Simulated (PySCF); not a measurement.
# C₃H₆B₂: core binding energies at several levels of theory, part 2 of 3

PySCF 2.14.0. Atoms count from 0. The steps go on from the part before.

### 6 Core-electron binding energies: PBE, X2C

Job settings and geometry (Å):

```
{"job": {"kind": "xps", "xc": "PBE"}, "charge": 0, "multiplicity": 1}
B     -1.841658     0.578562     0.328667
C     -1.012236     0.633995    -0.990422
B      0.028150    -0.529411    -0.845121
C      1.363237    -0.327121    -0.150165
C      2.435153    -0.169922     0.411056
H     -1.505897     1.225068     1.293847
H     -2.808235    -0.143538     0.420798
H     -1.656060     0.423421    -1.858165
H     -0.479155     1.594383    -1.066447
H     -0.232902    -1.637255    -1.255226
H      3.380289    -0.032654     0.906031
```

Method: delta-SCF UKS PBE, pcX-2 on the ionised atom, pcseg-1 elsewhere, spin-free X2C.

Log:

```text
ground state, core basis on atom 0 (B), 131 functions
  cycle   1  E = -167.24819343  |g| = 5.03e-01
  cycle   2  E = -167.11412156  |g| = 8.40e-01
  cycle   3  E = -167.28296151  |g| = 3.70e-01
  cycle   4  E = -167.32195507  |g| = 5.30e-02
  cycle   5  E = -167.32269941  |g| = 1.74e-02
  cycle   6  E = -167.32278332  |g| = 5.41e-03
  cycle   7  E = -167.32279178  |g| = 1.43e-03
  cycle   8  E = -167.32279314  |g| = 2.77e-04
  E(ground) = -167.32301802 Eh
hole in B 1s of atom 0
  cycle   1  E = -159.72168887  |g| = 1.16e+00
  cycle   2  E = -157.27199456  |g| = 2.12e+00
  cycle   3  E = -159.84387037  |g| = 6.47e-01
  cycle   4  E = -159.92328832  |g| = 5.55e-01
  cycle   5  E = -160.08200719  |g| = 3.27e-01
  cycle   6  E = -160.13909819  |g| = 1.18e-01
  cycle   7  E = -160.12844012  |g| = 1.56e-01
  cycle   8  E = -160.14809881  |g| = 5.35e-02
  cycle   9  E = -160.14995341  |g| = 2.87e-02
  cycle  10  E = -160.15064053  |g| = 8.65e-03
  cycle  11  E = -160.15069556  |g| = 4.03e-03
  cycle  12  E = -160.15070745  |g| = 5.60e-04
  cycle  13  E = -160.15070813  |g| = 1.80e-04
  E(ion) = -160.15093717 Eh   <S^2> = 0.9980   hole on atom = 1.000   binding energy = 195.162 eV
ground state, core basis on atom 1 (C), 131 functions
  cycle   1  E = -167.32860565  |g| = 7.16e-02
  cycle   2  E = -167.32852568  |g| = 2.05e-02
  cycle   3  E = -167.32810301  |g| = 4.36e-02
  cycle   4  E = -167.32858571  |g| = 1.44e-02
  cycle   5  E = -167.32864059  |g| = 6.65e-04
  cycle   6  E = -167.32864110  |g| = 2.06e-04
  E(ground) = -167.32888133 Eh
hole in C 1s of atom 1
  cycle   1  E = -156.13398957  |g| = 1.53e+00
  cycle   2  E = -154.82071673  |g| = 2.14e+00
  cycle   3  E = -156.42889004  |g| = 6.75e-01
  cycle   4  E = -156.40035200  |g| = 6.82e-01
  cycle   5  E = -156.68282133  |g| = 1.70e-01
  cycle   6  E = -156.69614905  |g| = 6.41e-02
  cycle   7  E = -156.69875573  |g| = 1.10e-02
  cycle   8  E = -156.69881592  |g| = 3.81e-03
  cycle   9  E = -156.69882457  |g| = 1.24e-03
  cycle  10  E = -156.69882567  |g| = 2.05e-04
  E(ion) = -156.69899066 Eh   <S^2> = 0.7598   hole on atom = 1.000   binding energy = 289.254 eV
ground state, core basis on atom 2 (B), 131 functions
  cycle   1  E = -167.32328750  |g| = 5.67e-02
  cycle   2  E = -167.32305194  |g| = 3.16e-02
  cycle   3  E = -167.32203737  |g| = 6.79e-02
  cycle   4  E = -167.32331200  |g| = 1.06e-02
  cycle   5  E = -167.32334100  |g| = 7.37e-04
  cycle   6  E = -167.32334088  |g| = 1.86e-04
  E(ground) = -167.32378167 Eh
hole in B 1s of atom 2
  cycle   1  E = -159.71135550  |g| = 1.18e+00
  cycle   2  E = -157.28540021  |g| = 2.16e+00
  cycle   3  E = -159.87805335  |g| = 6.34e-01
  cycle   4  E = -160.00058108  |g| = 4.97e-01
  cycle   5  E = -160.06524717  |g| = 3.35e-01
  cycle   6  E = -160.12683985  |g| = 1.42e-01
  cycle   7  E = -160.13881591  |g| = 5.85e-02
  cycle   8  E = -160.14117876  |g| = 1.41e-02
  cycle   9  E = -160.14129668  |g| = 4.21e-03
  cycle  10  E = -160.14130895  |g| = 1.48e-03
  cycle  11  E = -160.14131249  |g| = 6.02e-04
  cycle  12  E = -160.14131339  |g| = 2.62e-04
  E(ion) = -160.14170454 Eh   <S^2> = 0.7999   hole on atom = 1.000   binding energy = 195.434 eV
ground state, core basis on atom 3 (C), 131 functions
  cycle   1  E = -167.33275371  |g| = 7.46e-02
  cycle   2  E = -167.33185207  |g| = 6.25e-02
  cycle   3  E = -167.33039363  |g| = 9.60e-02
  cycle   4  E = -167.33282831  |g| = 1.27e-02
  cycle   5  E = -167.33287948  |g| = 1.06e-03
  cycle   6  E = -167.33288025  |g| = 3.80e-04
  E(ground) = -167.33320677 Eh
hole in C 1s of atom 3
  cycle   1  E = -156.12230120  |g| = 1.52e+00
  cycle   2  E = -151.67116167  |g| = 2.83e+00
  cycle   3  E = -154.24302713  |g| = 1.53e+00
  cycle   4  E = -156.64933650  |g| = 2.38e-01
  cycle   5  E = -156.66170566  |g| = 1.61e-01
  cycle   6  E = -156.67278844  |g| = 1.48e-01
  cycle   7  E = -156.68242202  |g| = 3.82e-02
  cycle   8  E = -156.68307686  |g| = 1.48e-02
  cycle   9  E = -156.68320500  |g| = 3.42e-03
  cycle  10  E = -156.68321509  |g| = 1.35e-03
  cycle  11  E = -156.68321877  |g| = 7.71e-04
  cycle  12  E = -156.68322020  |g| = 3.50e-04
  E(ion) = -156.68358742 Eh   <S^2> = 0.7820   hole on atom = 1.000   binding energy = 289.791 eV
ground state, core basis on atom 4 (C), 131 functions
  cycle   1  E = -167.33229201  |g| = 7.77e-02
  cycle   2  E = -167.32966969  |g| = 1.03e-01
  cycle   3  E = -167.33048484  |g| = 8.65e-02
  cycle   4  E = -167.33251750  |g| = 4.31e-03
  cycle   5  E = -167.33252452  |g| = 6.07e-04
  cycle   6  E = -167.33252499  |g| = 2.46e-04
  E(ground) = -167.33289088 Eh
hole in C 1s of atom 4
  cycle   1  E = -156.10257540  |g| = 1.52e+00
  cycle   2  E = -152.08294460  |g| = 2.71e+00
  cycle   3  E = -155.34501410  |g| = 1.22e+00
  cycle   4  E = -156.58821216  |g| = 3.56e-01
  cycle   5  E = -156.63245032  |g| = 2.75e-01
  cycle   6  E = -156.67221708  |g| = 9.23e-02
  cycle   7  E = -156.67487840  |g| = 5.87e-02
  cycle   8  E = -156.67642335  |g| = 1.65e-02
  cycle   9  E = -156.67657114  |g| = 3.19e-03
  cycle  10  E = -156.67657690  |g| = 1.59e-03
  cycle  11  E = -156.67658009  |g| = 6.29e-04
  cycle  12  E = -156.67658122  |g| = 2.37e-04
  E(ion) = -156.67696975 Eh   <S^2> = 0.7844   hole on atom = 1.000   binding energy = 289.962 eV
```

Run time: 22 s. Hardware: 1 thread of Arm Neoverse N1, shared host; peak memory 0.48 GiB.

The holes in one table. −ε is the ground-state orbital energy:

| hole | stands for | environment | ΔSCF (eV) | −ε (eV) | ⟨S²⟩ |
| --- | --- | --- | --- | --- | --- |
| B1s on B0 | B0 | boron bonded to C, 2 H | 195.16 (doubtful) | 177.5 | 0.998 |
| C1s on C1 | C1 | sp3 CH2 bonded to 2 B | 289.25 | 268.7 | 0.760 |
| B1s on B2 | B2 | boron bonded to 2 C, H | 195.43 | 177.8 | 0.800 |
| C1s on C3 | C3 | alkyne carbon | 289.79 | 269.2 | 0.782 |
| C1s on C4 | C4 | terminal alkyne carbon | 289.96 | 269.7 | 0.784 |

Doubtful: the ion did not converge, its hole moved, or its ⟨S²⟩ is well above 0.75.

### 7 Core holes by ΔSCF: HF, X2C

Same as in step 6 but for these lines:

```diff
@@ -1,2 +1,2 @@
-{"job": {"kind": "xps", "xc": "PBE"}, "charge": 0, "multiplicity": 1}
+{"job": {"kind": "xps", "xc": "HF"}, "charge": 0, "multiplicity": 1}
 B     -1.841658     0.578562     0.328667
```

Method: delta-SCF UKS HF, pcX-2 on the ionised atom, pcseg-1 elsewhere, spin-free X2C.

Log:

```text
ground state, core basis on atom 0 (B), 131 functions
  cycle   1  E = -166.35077443  |g| = 3.83e-01
  cycle   2  E = -166.41147124  |g| = 1.17e-01
  cycle   3  E = -166.41625300  |g| = 6.47e-02
  cycle   4  E = -166.41746961  |g| = 1.54e-02
  cycle   5  E = -166.41756866  |g| = 3.96e-03
  cycle   6  E = -166.41758538  |g| = 1.85e-03
  cycle   7  E = -166.41759073  |g| = 8.83e-04
  cycle   8  E = -166.41759214  |g| = 4.33e-04
  E(ground) = -166.41759214 Eh
hole in B 1s of atom 0
  cycle   1  E = -158.80514097  |g| = 1.14e+00
  cycle   2  E = -158.99181917  |g| = 6.05e-01
  cycle   3  E = -159.18031876  |g| = 1.77e-01
  cycle   4  E = -159.19928934  |g| = 3.43e-02
  cycle   5  E = -159.20148440  |g| = 1.81e-02
  cycle   6  E = -159.20225904  |g| = 9.99e-03
  cycle   7  E = -159.20244968  |g| = 4.87e-03
  cycle   8  E = -159.20250191  |g| = 2.24e-03
  cycle   9  E = -159.20251575  |g| = 1.01e-03
  cycle  10  E = -159.20251923  |g| = 4.84e-04
  E(ion) = -159.20251923 Eh   <S^2> = 0.7851   hole on atom = 1.000   binding energy = 196.332 eV
ground state, core basis on atom 1 (C), 131 functions
  cycle   1  E = -166.42433602  |g| = 2.37e-02
  cycle   2  E = -166.42437791  |g| = 2.63e-03
  cycle   3  E = -166.42437973  |g| = 1.20e-03
  cycle   4  E = -166.42438013  |g| = 3.59e-04
  E(ground) = -166.42438013 Eh
hole in C 1s of atom 1
  cycle   1  E = -155.22444786  |g| = 1.50e+00
  cycle   2  E = -155.58964457  |g| = 7.49e-01
  cycle   3  E = -155.77583024  |g| = 1.02e-01
  cycle   4  E = -155.78004330  |g| = 2.62e-02
  cycle   5  E = -155.78051034  |g| = 1.53e-02
  cycle   6  E = -155.78084310  |g| = 7.72e-03
  cycle   7  E = -155.78097942  |g| = 2.38e-03
  cycle   8  E = -155.78098965  |g| = 8.93e-04
  cycle   9  E = -155.78099137  |g| = 5.00e-04
  cycle  10  E = -155.78099233  |g| = 3.97e-04
  E(ion) = -155.78099233 Eh   <S^2> = 0.7794   hole on atom = 1.000   binding energy = 289.621 eV
ground state, core basis on atom 2 (B), 131 functions
  cycle   1  E = -166.41815333  |g| = 2.20e-02
  cycle   2  E = -166.41820819  |g| = 4.13e-03
  cycle   3  E = -166.41821186  |g| = 2.18e-03
  cycle   4  E = -166.41821310  |g| = 5.07e-04
  cycle   5  E = -166.41821319  |g| = 1.63e-04
  E(ground) = -166.41821319 Eh
hole in B 1s of atom 2
  cycle   1  E = -158.78867010  |g| = 1.15e+00
  cycle   2  E = -158.99601136  |g| = 6.30e-01
  cycle   3  E = -159.17330303  |g| = 1.98e-01
  cycle   4  E = -159.19351684  |g| = 4.61e-02
  cycle   5  E = -159.19498764  |g| = 1.78e-02
  cycle   6  E = -159.19551587  |g| = 1.02e-02
  cycle   7  E = -159.19585961  |g| = 6.54e-03
  cycle   8  E = -159.19608430  |g| = 5.52e-03
  cycle   9  E = -159.19629846  |g| = 5.30e-03
  cycle  10  E = -159.19650354  |g| = 5.15e-03
  cycle  11  E = -159.19674111  |g| = 5.10e-03
  cycle  12  E = -159.19702721  |g| = 5.04e-03
  cycle  13  E = -159.19735188  |g| = 4.91e-03
  cycle  14  E = -159.19824587  |g| = 3.65e-03
  cycle  15  E = -159.19839191  |g| = 2.84e-03
  cycle  16  E = -159.19856141  |g| = 2.87e-03
  cycle  17  E = -159.19854260  |g| = 1.56e-03
  cycle  18  E = -159.19857902  |g| = 1.77e-03
  cycle  19  E = -159.19858787  |g| = 4.49e-04
  E(ion) = -159.19858787 Eh   <S^2> = 1.1134   hole on atom = 1.000   binding energy = 196.456 eV
ground state, core basis on atom 3 (C), 131 functions
  cycle   1  E = -166.42881057  |g| = 2.94e-02
  cycle   2  E = -166.42890837  |g| = 4.40e-03
  cycle   3  E = -166.42891326  |g| = 2.75e-03
  cycle   4  E = -166.42891505  |g| = 5.20e-04
  cycle   5  E = -166.42891518  |g| = 2.27e-04
  E(ground) = -166.42891518 Eh
hole in C 1s of atom 3
  cycle   1  E = -155.19907354  |g| = 1.49e+00
  cycle   2  E = -155.42748966  |g| = 9.56e-01
  cycle   3  E = -155.73297713  |g| = 2.23e-01
  cycle   4  E = -155.75422389  |g| = 4.99e-02
  cycle   5  E = -155.75637763  |g| = 2.67e-02
  cycle   6  E = -155.75851178  |g| = 2.49e-02
  cycle   7  E = -155.76202887  |g| = 2.29e-02
  cycle   8  E = -155.76901279  |g| = 1.54e-02
  cycle   9  E = -155.76935307  |g| = 3.60e-03
  cycle  10  E = -155.76940060  |g| = 2.30e-03
  cycle  11  E = -155.76939339  |g| = 2.13e-03
  cycle  12  E = -155.76941178  |g| = 1.16e-03
  cycle  13  E = -155.76941484  |g| = 7.58e-04
  cycle  14  E = -155.76941714  |g| = 1.87e-04
  E(ion) = -155.76941714 Eh   <S^2> = 1.2409   hole on atom = 1.000   binding energy = 290.060 eV
ground state, core basis on atom 4 (C), 131 functions
  cycle   1  E = -166.42823467  |g| = 2.52e-02
  cycle   2  E = -166.42828410  |g| = 8.31e-03
  cycle   3  E = -166.42829676  |g| = 5.05e-03
  cycle   4  E = -166.42830276  |g| = 3.37e-04
  E(ground) = -166.42830276 Eh
hole in C 1s of atom 4
  cycle   1  E = -155.17091205  |g| = 1.48e+00
  cycle   2  E = -155.40322875  |g| = 9.75e-01
  cycle   3  E = -155.71990036  |g| = 2.09e-01
  cycle   4  E = -155.73950013  |g| = 5.37e-02
  cycle   5  E = -155.74190625  |g| = 2.82e-02
  cycle   6  E = -155.74444338  |g| = 2.59e-02
  cycle   7  E = -155.74797910  |g| = 2.37e-02
  cycle   8  E = -155.75460406  |g| = 1.60e-02
  cycle   9  E = -155.75529868  |g| = 2.32e-03
  cycle  10  E = -155.75530869  |g| = 9.16e-04
  cycle  11  E = -155.75530694  |g| = 9.88e-04
  cycle  12  E = -155.75531035  |g| = 3.99e-04
  E(ion) = -155.75531035 Eh   <S^2> = 1.2471   hole on atom = 1.000   binding energy = 290.427 eV
```

Wall time 20 s (1 thread of Arm Neoverse N1, shared host); peak memory 0.48 GiB.

The holes in one table. −ε is the ground-state orbital energy:

```
     hole  stands for             environment          ΔSCF (eV)  −ε (eV)   ⟨S²⟩
B1s on B0          B0  boron bonded to C, 2 H             196.33    207.1  0.785
C1s on C1          C1   sp3 CH2 bonded to 2 B             289.62    304.8  0.779
B1s on B2          B2  boron bonded to 2 C, H  196.46 (doubtful)    207.6  1.113
C1s on C3          C3           alkyne carbon  290.06 (doubtful)    305.6  1.241
C1s on C4          C4  terminal alkyne carbon  290.43 (doubtful)    306.3  1.247
```

Doubtful: the ion did not converge, its hole moved, or its ⟨S²⟩ is well above 0.75.

### 8 X-ray photoelectron lines: SCAN, X2C

Same as in step 7 but for these lines:

```diff
@@ -1,2 +1,2 @@
-{"job": {"kind": "xps", "xc": "HF"}, "charge": 0, "multiplicity": 1}
+{"job": {"kind": "xps", "basis": "pcX-1"}, "charge": 0, "multiplicity": 1}
 B     -1.841658     0.578562     0.328667
```

Method: delta-SCF UKS SCAN, pcX-1 on the ionised atom, pcseg-1 elsewhere, spin-free X2C.

Log:

```text
ground state, core basis on atom 0 (B), 110 functions
  cycle   1  E = -167.39274948  |g| = 4.89e-01
  cycle   2  E = -167.32282232  |g| = 6.79e-01
  cycle   3  E = -167.43739070  |g| = 2.83e-01
  cycle   4  E = -167.46072390  |g| = 4.08e-02
  cycle   5  E = -167.46119960  |g| = 1.20e-02
  cycle   6  E = -167.46123796  |g| = 4.21e-03
  cycle   7  E = -167.46124376  |g| = 1.20e-03
  cycle   8  E = -167.46124383  |g| = 3.50e-04
  E(ground) = -167.46818304 Eh
hole in B 1s of atom 0
  cycle   1  E = -159.84255126  |g| = 1.15e+00
  cycle   2  E = -157.75488808  |g| = 1.92e+00
  cycle   3  E = -159.97034650  |g| = 6.20e-01
  cycle   4  E = -160.16468751  |g| = 3.84e-01
  cycle   5  E = -160.19379853  |g| = 3.24e-01
  cycle   6  E = -160.25818970  |g| = 3.26e-02
  cycle   7  E = -160.25815943  |g| = 4.76e-02
  cycle   8  E = -160.25986054  |g| = 2.07e-02
  cycle   9  E = -160.26001915  |g| = 2.63e-02
  cycle  10  E = -160.26059575  |g| = 6.92e-03
  cycle  11  E = -160.26061927  |g| = 5.44e-03
  cycle  12  E = -160.26063963  |g| = 2.06e-03
  cycle  13  E = -160.26064587  |g| = 1.26e-03
  cycle  14  E = -160.26064704  |g| = 1.01e-03
  cycle  15  E = -160.26064847  |g| = 2.17e-04
  E(ion) = -160.26742457 Eh   <S^2> = 1.1356   hole on atom = 1.000   binding energy = 195.943 eV
ground state, core basis on atom 1 (C), 110 functions
  cycle   1  E = -167.46263447  |g| = 3.09e-02
  cycle   2  E = -167.46246855  |g| = 3.72e-02
  cycle   3  E = -167.46281047  |g| = 4.93e-03
  cycle   4  E = -167.46280434  |g| = 6.80e-03
  cycle   5  E = -167.46281786  |g| = 1.20e-03
  cycle   6  E = -167.46281960  |g| = 1.49e-04
  E(ground) = -167.46871358 Eh
hole in C 1s of atom 1
  cycle   1  E = -156.24149780  |g| = 1.51e+00
  cycle   2  E = -155.44709884  |g| = 1.81e+00
  cycle   3  E = -156.60566819  |g| = 5.92e-01
  cycle   4  E = -156.60768185  |g| = 5.61e-01
  cycle   5  E = -156.80068442  |g| = 1.08e-01
  cycle   6  E = -156.80643895  |g| = 4.13e-02
  cycle   7  E = -156.80748263  |g| = 8.28e-03
  cycle   8  E = -156.80753142  |g| = 2.01e-03
  cycle   9  E = -156.80753426  |g| = 7.88e-04
  cycle  10  E = -156.80753455  |g| = 3.03e-04
  E(ion) = -156.81144373 Eh   <S^2> = 0.7653   hole on atom = 1.000   binding energy = 289.999 eV
ground state, core basis on atom 2 (B), 110 functions
  cycle   1  E = -167.46038552  |g| = 3.58e-02
  cycle   2  E = -167.45998794  |g| = 4.76e-02
  cycle   3  E = -167.46055312  |g| = 1.76e-02
  cycle   4  E = -167.46062112  |g| = 9.26e-03
  cycle   5  E = -167.46064469  |g| = 8.19e-04
  cycle   6  E = -167.46064441  |g| = 1.94e-04
  E(ground) = -167.46782710 Eh
hole in B 1s of atom 2
  cycle   1  E = -159.82947331  |g| = 1.16e+00
  cycle   2  E = -157.78974276  |g| = 1.95e+00
  cycle   3  E = -160.01318441  |g| = 5.83e-01
  cycle   4  E = -160.16820138  |g| = 3.67e-01
  cycle   5  E = -160.20124269  |g| = 2.62e-01
  cycle   6  E = -160.24026215  |g| = 1.00e-01
  cycle   7  E = -160.24653235  |g| = 3.83e-02
  cycle   8  E = -160.24765206  |g| = 1.18e-02
  cycle   9  E = -160.24778953  |g| = 5.43e-03
  cycle  10  E = -160.24784611  |g| = 4.94e-03
  cycle  11  E = -160.24789424  |g| = 2.79e-03
  cycle  12  E = -160.24792721  |g| = 1.47e-03
  cycle  13  E = -160.24793237  |g| = 6.39e-04
  cycle  14  E = -160.24793465  |g| = 2.78e-04
  E(ion) = -160.25590704 Eh   <S^2> = 0.8525   hole on atom = 1.000   binding energy = 196.246 eV
ground state, core basis on atom 3 (C), 110 functions
  cycle   1  E = -167.46470307  |g| = 3.60e-02
  cycle   2  E = -167.46346268  |g| = 7.69e-02
  cycle   3  E = -167.46488076  |g| = 1.80e-02
  cycle   4  E = -167.46497451  |g| = 4.98e-03
  cycle   5  E = -167.46498124  |g| = 8.78e-04
  cycle   6  E = -167.46498093  |g| = 1.67e-04
  E(ground) = -167.47139660 Eh
hole in C 1s of atom 3
  cycle   1  E = -156.22127585  |g| = 1.50e+00
  cycle   2  E = -153.55688728  |g| = 2.27e+00
  cycle   3  E = -155.97414205  |g| = 1.00e+00
  cycle   4  E = -156.71915372  |g| = 3.71e-01
  cycle   5  E = -156.70313364  |g| = 4.02e-01
  cycle   6  E = -156.78177224  |g| = 7.81e-02
  cycle   7  E = -156.78574291  |g| = 1.62e-02
  cycle   8  E = -156.78618328  |g| = 9.91e-03
  cycle   9  E = -156.78647297  |g| = 6.60e-03
  cycle  10  E = -156.78664536  |g| = 3.71e-03
  cycle  11  E = -156.78669013  |g| = 1.53e-03
  cycle  12  E = -156.78669251  |g| = 4.86e-04
  E(ion) = -156.79200009 Eh   <S^2> = 0.8561   hole on atom = 1.000   binding energy = 290.601 eV
ground state, core basis on atom 4 (C), 110 functions
  cycle   1  E = -167.46436238  |g| = 6.56e-02
  cycle   2  E = -167.45599670  |g| = 1.86e-01
  cycle   3  E = -167.46535132  |g| = 1.25e-02
  cycle   4  E = -167.46539739  |g| = 4.97e-03
  cycle   5  E = -167.46540398  |g| = 1.07e-03
  cycle   6  E = -167.46540507  |g| = 3.27e-04
  E(ground) = -167.47155413 Eh
hole in C 1s of atom 4
  cycle   1  E = -156.20046685  |g| = 1.50e+00
  cycle   2  E = -153.12987866  |g| = 2.40e+00
  cycle   3  E = -156.29619110  |g| = 7.92e-01
  cycle   4  E = -156.68254812  |g| = 4.20e-01
  cycle   5  E = -156.71602935  |g| = 3.51e-01
  cycle   6  E = -156.77536035  |g| = 6.06e-02
  cycle   7  E = -156.77742387  |g| = 2.15e-02
  cycle   8  E = -156.77785095  |g| = 1.11e-02
  cycle   9  E = -156.77806635  |g| = 6.34e-03
  cycle  10  E = -156.77820287  |g| = 3.52e-03
  cycle  11  E = -156.77823606  |g| = 1.28e-03
  cycle  12  E = -156.77823896  |g| = 5.85e-04
  cycle  13  E = -156.77823949  |g| = 2.35e-04
  E(ion) = -156.78392827 Eh   <S^2> = 0.8585   hole on atom = 1.000   binding energy = 290.825 eV
```

Run time: 30 s. Hardware: 1 thread of Arm Neoverse N1, shared host; peak memory 0.48 GiB.

The holes in one table. −ε is the ground-state orbital energy:

| hole | stands for | environment | ΔSCF (eV) | −ε (eV) | ⟨S²⟩ |
| --- | --- | --- | --- | --- | --- |
| B1s on B0 | B0 | boron bonded to C, 2 H | 195.94 (doubtful) | 180.4 | 1.136 |
| C1s on C1 | C1 | sp3 CH2 bonded to 2 B | 290.00 | 273.0 | 0.765 |
| B1s on B2 | B2 | boron bonded to 2 C, H | 196.25 (doubtful) | 180.7 | 0.852 |
| C1s on C3 | C3 | alkyne carbon | 290.60 (doubtful) | 273.6 | 0.856 |
| C1s on C4 | C4 | terminal alkyne carbon | 290.83 (doubtful) | 274.2 | 0.859 |

Doubtful: the ion did not converge, its hole moved, or its ⟨S²⟩ is well above 0.75.

(Continued in part 3 of 3.)
